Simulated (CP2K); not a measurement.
# C2H6FGa (SMILES C[CH](F)[GaH2]), step by step

Aim: a geometry optimisation (GFN1-xTB), then molecular dynamics (GFN1-xTB) of C2H6FGa. 

The results are computed with CP2K 2026.2.

5 further runs of the same task are left out: 3 that didn't finish, 2 set aside as unsound or not needed.

## 1. Starting point

C2H6FGa: 10 atoms, total charge 0, spin state singlet. As SMILES, `C[CH](F)[GaH2]`. Geometry: a GFN2-xTB relaxation, a rough one for these elements and not checked as a minimum. The run starts from this shape.

Bond lengths: C1–C2 1.508 Å, C2–F3 1.516 Å, C2–Ga4 2.014 Å, C1–H5 1.090 Å, C1–H6 1.094 Å, C1–H7 1.089 Å, C2–H8 1.093 Å, Ga4–H9 1.556 Å, Ga4–H10 1.558 Å. Some angles: C1–C2–F3 106.5°, C1–C2–Ga4 120.8°, F3–C2–Ga4 73.3°, C1–C2–H8 112.3°, F3–C2–H8 102.0°, Ga4–C2–H8 125.9°, C2–C1–H5 111.9°, C2–C1–H6 109.8°, C2–C1–H7 108.5°, C2–Ga4–H9 120.5°.

## 2. A structure relaxation at GFN1-xTB (run 1)

Contents of run.inp:

```
&global
    project_name run
    run_type GEO_OPT
    print_level LOW
&end
&force_eval
    method Quickstep
    &dft
        &qs
            method XTB
            eps_default 1.0E-10
            &xtb
                gfn_type 1
                check_atomic_charges F
            &end
        &end
        &poisson
            periodic NONE
            poisson_solver ANALYTIC
        &end
        &scf
            scf_guess ATOMIC
            eps_scf 1.0E-07
            max_scf 80
            added_mos 8
            &diagonalization
                algorithm STANDARD
            &end
            &mixing
                method DIRECT_P_MIXING
                alpha 0.4
            &end
            &smear ON
                method FERMI_DIRAC
                electronic_temperature [K] 300
            &end
        &end
        &print
            &moments
                periodic F
                reference COM
                max_moment 1
            &end
            &mulliken OFF
            &end
            &hirshfeld OFF
            &end
        &end
    &end
    &subsys
        &cell
            abc 14.6 15.4 16.8
            periodic NONE
        &end
        &coord
            UNIT bohr
            C     -0.2913769    -0.5382507    -2.5561947
            C     -0.4515501    -1.1073228     0.2324741
            F     -2.3590207     0.7273556     1.3291389
            Ga     1.4206583     1.0274630     2.7671449
            H     -2.1352204    -0.6451147    -3.4688380
            H      0.4850927     1.3562186    -2.8405418
            H      0.9675776    -1.9093604    -3.4324796
            H     -1.3432173    -2.9323825     0.6100792
            H      1.1902062     0.4722426     5.6450277
            H      2.5168695     3.5491702     1.7141706
        &end
        &topology
            &center_coordinates
            &end
        &end
    &end
&end
&motion
    &geo_opt
        optimizer LBFGS
        max_iter 100
        max_force 4.5E-04
        rms_force 3.0E-04
    &end
    &print
        &trajectory
            &each
                geo_opt 1
            &end
        &end
        &forces ON
            &each
                geo_opt 1
            &end
        &end
        &restart OFF
        &end
        &restart_history OFF
        &end
    &end
&end
```

On the command line:

```
$ OMP_NUM_THREADS=1 cp2k.psmp -i run.inp > run.out 2>&1
```

Output:

```text
CP2K| version string:                                       CP2K version 2026.2
 CP2K| Input file name                                                   run.inp

 GLOBAL| Basis set file name                                           BASIS_SET
 GLOBAL| Potential file name                                           POTENTIAL
 GLOBAL| Coordinate file name                                      __STD_INPUT__
 GLOBAL| Method name                                                        CP2K
 GLOBAL| Project name                                                        run
 GLOBAL| Run type                                                        GEO_OPT
 GLOBAL| FFT library                                                       FFTW3
 GLOBAL| Diagonalization library                                       ScaLAPACK
 GLOBAL| Global print level                                                  LOW
 GLOBAL| Total number of message passing processes                             1
 GLOBAL| Number of threads for this process                                    1
 GLOBAL| CPU model name                                                  UNKNOWN

 GENERATE|  Preliminary Number of Bonds generated:                             0
 GENERATE|  Achieved consistency in connectivity generation.

 TOTAL NUMBERS AND MAXIMUM NUMBERS

  Total number of            - Atomic kinds:                                   4
                             - Atoms:                                         10
                             - Shell sets:                                    21
                             - Shells:                                        21
                             - Primitive Cartesian functions:                150
                             - Cartesian basis functions:                     34
                             - Spherical basis functions:                     33

  Maximum angular momentum of the orbital basis functions:                     2

 SCF PARAMETERS         Density guess:                                    ATOMIC
                        --------------------------------------------------------
                        max_scf:                                              80
                        max_scf_history:                                       0
                        max_diis:                                              4
                        --------------------------------------------------------
                        eps_scf:                                        1.00E-07
                        eps_scf_history:                                0.00E+00
                        eps_diis:                                       1.00E-01
                        eps_eigval:                                     1.00E-05
                        --------------------------------------------------------
                        level_shift [a.u.]:                             0.000000
                        added MOs                                         8    0
                        --------------------------------------------------------
                        Mixing method:                           DIRECT_P_MIXING
                        --------------------------------------------------------
                        Smear method:                                FERMI_DIRAC
                        Electronic temperature [K]:                        300.0
                        Electronic temperature [a.u.]:                  9.50E-04
                        Accuracy threshold:                             1.00E-10
                        --------------------------------------------------------
                        No outer SCF

 *******************************************************************************
 ***                     STARTING GEOMETRY OPTIMIZATION                      ***
 ***                                 L-BFGS                                  ***
 *******************************************************************************

 L-BFGS| RUNNING THE L-BFGS-B CODE
 L-BFGS| Machine precision = 2.220D-16

 L-BFGS| N =           30    M =            5
 L-BFGS| This problem is unconstrained.

 L-BFGS| At X0         0 variables are exactly at the bounds

 --------------------------
 OPTIMIZATION STEP:      1
 --------------------------

 Extrapolation method: initial_guess

 Number of electrons:                                                         24
 Number of occupied orbitals:                                                 12
 Number of molecular orbitals:                                                20

 Number of orbital functions:                                                 33
 Number of independent orbital functions:                                     33

 SCF WAVEFUNCTION OPTIMIZATION

  Step     Update method      Time    Convergence         Total energy    Change
[... 67 lines left out ...]
  *** SCF run converged in    12 steps ***
[... 49 lines left out ...]
  Core Hamiltonian energy:                                    -14.02151129303295
[... 34 lines left out ...]
 OPT| Convergence limit for RMS step size                           0.0015000000
[... 58 lines left out ...]
 TB_DIPOLE| Dipole type                                             non-periodic
[... 68 lines left out ...]
  Repulsive potential energy:                                   0.10081409751146
[... 34 lines left out ...]
 OPT| RMS step size is converged                                              NO
[... 56 lines left out ...]
 TB_DIPOLE| Ref. Point [Bohr]      14.17992543      14.77361853      16.37674982
[... 66 lines left out ...]
  Electronic energy:                                            0.01855136629993
[... 36 lines left out ...]
 OPT| Convergence limit for maximum gradient                        0.0004500000
[... 52 lines left out ...]
 TB_DIPOLE| Moment [a.u.]           0.72045834      -0.42230198      -0.22072699
[... 65 lines left out ...]
  DFTB3 3rd order energy:                                       0.00125218505085
[... 36 lines left out ...]
 OPT| Maximum gradient is converged                                           NO
[... 51 lines left out ...]
 TB_DIPOLE| Moment [Debye]          1.81658547      -1.09527855      -0.59965435
[... 64 lines left out ...]
  Dispersion energy:                                           -0.00247766001813
[... 38 lines left out ...]
 OPT| Convergence limit for RMS gradient                            0.0003000000
[... 48 lines left out ...]
 TB_DIPOLE| Derivative [a.u.]       0.00000000       0.00000000       0.00000000
[... 67 lines left out ...]
  Electronic entropic energy:                                  -0.00000000000000
[... 37 lines left out ...]
 OPT| RMS gradient is converged                                               NO
[... 58 lines left out ...]
 OPT| Total energy [hartree]                                      -13.9080042226
[... 58 lines left out ...]
  Fermi energy:                                                -0.23159284141545
[... 55 lines left out ...]
  Step     Update method      Time    Convergence         Total energy    Change
[... 45 lines left out ...]
 OPT| Convergence limit for maximum step size                       0.0030000000
[... 53 lines left out ...]
  Total energy:                                               -13.90807620974785
[... 64 lines left out ...]
  *** SCF run converged in     8 steps ***
[... 33 lines left out ...]
 OPT| Maximum step size is converged                                          NO
[... 55 lines left out ...]
  Total energy (extrapolated to T->0):                        -13.90809318730383
[... 65 lines left out ...]
  Core Hamiltonian energy:                                    -14.02621755417349
[... 34 lines left out ...]
 OPT| Convergence limit for RMS step size                           0.0015000000
[... 52 lines left out ...]
 TB_DIPOLE| Dipole type                                             non-periodic
[... 64 lines left out ...]
  Repulsive potential energy:                                   0.10015894446538
[... 34 lines left out ...]
 OPT| RMS step size is converged                                              NO
[... 52 lines left out ...]
 TB_DIPOLE| Ref. Point [Bohr]      14.15009596      14.81242298      16.35447109
[... 64 lines left out ...]
  Electronic energy:                                            0.01940760166922
[... 36 lines left out ...]
 OPT| Convergence limit for maximum gradient                        0.0004500000
[... 50 lines left out ...]
 TB_DIPOLE| Moment [a.u.]           0.73645048      -0.41090115      -0.23881669
[... 65 lines left out ...]
  DFTB3 3rd order energy:                                       0.00128618042232
[... 36 lines left out ...]
 OPT| Maximum gradient is converged                                           NO
[... 50 lines left out ...]
 TB_DIPOLE| Moment [Debye]          1.87735293      -1.04404696      -0.57809770
[... 65 lines left out ...]
  Dispersion energy:                                           -0.00245932318754
[... 38 lines left out ...]
 OPT| Convergence limit for RMS gradient                            0.0003000000
[... 48 lines left out ...]
 TB_DIPOLE| Derivative [a.u.]       0.00000000       0.00000000       0.00000000
[... 53 lines left out ...]
 OPT| Total energy [hartree]                                      -13.9082122497
[... 58 lines left out ...]
  Fermi energy:                                                -0.23287378977199
[... 1 line left out ...]
  Total energy:                                               -13.90821327814361
  Total energy (extrapolated to T->0):                        -13.90821327814361

 TB_DIPOLE| Dipole type                                             non-periodic
 TB_DIPOLE| Ref. Point [Bohr]      14.16601418      14.82397467      16.36185707
 TB_DIPOLE| Moment [a.u.]           0.73570459      -0.41361699      -0.22721433
 TB_DIPOLE| Moment [Debye]          1.86997437      -1.05130942      -0.57752117
 TB_DIPOLE| Derivative [a.u.]       0.00000000       0.00000000       0.00000000

 ENERGY| Total FORCE_EVAL ( QS ) energy [hartree]            -13.908213278143615

 L-BFGS| At iterate   28    f= -1.39082D+01    |proj g|=  1.90152D-04

 OPT| **************************************************************************
 OPT| Step number                                                             28
 OPT| Optimization method                                                  LBFGS
 OPT| Total energy [hartree]                                      -13.9082132781
 OPT| Effective energy change [hartree]                            -0.0000010284
 OPT| Decrease in energy                                                     YES
 OPT| Used time [s]                                                        0.032
 OPT|
 OPT| Maximum step size                                             0.0013080211
 OPT| Convergence limit for maximum step size                       0.0030000000
 OPT| Maximum step size is converged                                         YES
 OPT|
 OPT| RMS step size                                                 0.0005923908
 OPT| Convergence limit for RMS step size                           0.0015000000
 OPT| RMS step size is converged                                             YES
 OPT|
 OPT| Maximum gradient                                              0.0001901523
 OPT| Convergence limit for maximum gradient                        0.0004500000
 OPT| Maximum gradient is converged                                          YES
 OPT|
 OPT| RMS gradient                                                  0.0000764307
 OPT| Convergence limit for RMS gradient                            0.0003000000
 OPT| RMS gradient is converged                                              YES
 OPT| **************************************************************************
 OPT| Estimated peak process memory after this step [MiB]                    153

 *******************************************************************************
 ***                    GEOMETRY OPTIMIZATION COMPLETED                      ***
 *******************************************************************************

 write_final_structure: Optimization converged, writing XYZ file gladly:
  run-FINAL-1_28.xyz

 write_final_structure: Optimization converged, writing CIF file gladly:
  run-FINAL-1_28.cif

 write_final_structure: Done!

                    Reevaluating energy at the minimum

 Extrapolation method: ASPC

 Number of electrons:                                                         24
 Number of occupied orbitals:                                                 12
 Number of molecular orbitals:                                                20

 Number of orbital functions:                                                 33
 Number of independent orbital functions:                                     33

 SCF WAVEFUNCTION OPTIMIZATION

  Step     Update method      Time    Convergence         Total energy    Change
  ------------------------------------------------------------------------------
     1 P_Mix/Diag. 0.40E+00    0.0     0.00447016       -13.9081927720 -1.39E+01
     2 P_Mix/Diag. 0.40E+00    0.0     0.00268197       -13.9082009872 -8.22E-06
     3 DIIS/Diag.  0.72E-04    0.0     0.00160808       -13.9082059061 -4.92E-06
     4 DIIS/Diag.  0.56E-04    0.0     0.00015236       -13.9082132763 -7.37E-06
     5 DIIS/Diag.  0.94E-04    0.0     0.00012121       -13.9082132721  4.23E-09
     6 DIIS/Diag.  0.25E-04    0.0     0.00002525       -13.9082132776 -5.50E-09
     7 DIIS/Diag.  0.31E-06    0.0     0.00000027       -13.9082132781 -5.44E-10
     8 DIIS/Diag.  0.43E-07    0.0     0.00000009       -13.9082132781 -1.21E-13

  *** SCF run converged in     8 steps ***

  Core Hamiltonian energy:                                    -14.02630863633766
  Repulsive potential energy:                                   0.09999792949572
  Electronic energy:                                            0.01926696704703
  DFTB3 3rd order energy:                                       0.00128966257519
  Dispersion energy:                                           -0.00245920092389
  Correction for halogen bonding:                               0.00000000000000
  Electronic entropic energy:                                  -0.00000000000000
  Fermi energy:                                                -0.23287380302908

  Total energy:                                               -13.90821327814361
  Total energy (extrapolated to T->0):                        -13.90821327814361

 TB_DIPOLE| Dipole type                                             non-periodic
 TB_DIPOLE| Ref. Point [Bohr]      14.16601418      14.82397467      16.36185707
 TB_DIPOLE| Moment [a.u.]           0.73570425      -0.41361722      -0.22721470
 TB_DIPOLE| Moment [Debye]          1.86997350      -1.05131000      -0.57752211
 TB_DIPOLE| Derivative [a.u.]       0.00000000       0.00000000       0.00000000

 ENERGY| Total FORCE_EVAL ( QS ) energy [hartree]            -13.908213278143611

 MEMORY| Estimated peak process memory [MiB]                                 153

 -------------------------------------------------------------------------------
 -                                                                             -
 -                                T I M I N G                                  -
 -                                                                             -
 -------------------------------------------------------------------------------
 SUBROUTINE                       CALLS  ASD         SELF TIME        TOTAL TIME
                                MAXIMUM       AVERAGE  MAXIMUM  AVERAGE  MAXIMUM
 CP2K                                 1  1.0    0.006    0.006    1.168    1.168
 cp_geo_opt                           1  2.0    0.000    0.000    1.053    1.053
 geoopt_lbfgs                         1  3.0    0.001    0.001    1.053    1.053
 cp_eval_at                          32  5.0    0.005    0.005    1.038    1.038
 cp_opt_gopt_step                    28  4.0    0.005    0.005    1.026    1.026
 qs_forces                           31  6.0    0.003    0.003    1.007    1.007
 qs_energies                         32  6.9    0.002    0.002    0.946    0.946
 scf_env_do_scf                      32  7.9    0.001    0.001    0.677    0.677
 scf_env_do_scf_inner_loop          304  8.9    0.024    0.024    0.675    0.675
 qs_scf_new_mos                     304  9.9    0.004    0.004    0.541    0.541
 cp_dbcsr_plus_fm_fm_t              367 11.8    0.005    0.005    0.321    0.321
 dbcsr_multiply_generic             512 12.9    0.019    0.019    0.297    0.297
 calculate_dm_sparse                336 10.9    0.002    0.002    0.297    0.297
 init_scf_run                        32  7.9    0.001    0.001    0.155    0.155
 scf_env_initial_rho_setup           32  8.9    0.001    0.001    0.147    0.147
 -------------------------------------------------------------------------------

 -------------------------------------------------------------------------------
```

It took 1.6 s on 1 thread of Arm Neoverse N1, shared host; peak memory 0.15 GiB.

Steps, from the record of the run:

```csv
step,energy from the first frame kept (eV),largest force (eV/Å)
1,0.0000,0.3609
3,-0.0177,0.2611
5,-0.0304,0.1445
7,-0.0337,0.0899
9,-0.0379,0.1301
11,-0.0438,0.1915
13,-0.0467,0.0508
15,-0.0474,0.0516
17,-0.0478,0.0372
19,-0.0485,0.0507
21,-0.0490,0.0399
23,-0.0498,0.0772
25,-0.0508,0.0326
27,-0.0511,0.0179
29,-0.0511,0.0119
```

After the run. Bond lengths: C1–C2 1.517 Å, C2–F3 1.448 Å, C2–Ga4 2.011 Å, C1–H5 1.092 Å, C1–H6 1.093 Å, C1–H7 1.092 Å, C2–H8 1.102 Å, Ga4–H9 1.553 Å, Ga4–H10 1.553 Å. Some angles: C1–C2–F3 106.2°, C1–C2–Ga4 126.0°, F3–C2–Ga4 84.3°, C1–C2–H8 108.6°, F3–C2–H8 103.1°, Ga4–C2–H8 120.5°, C2–C1–H5 110.7°, C2–C1–H6 111.3°, C2–C1–H7 109.0°, C2–Ga4–H9 116.8°.

[end of part 1 of 2]
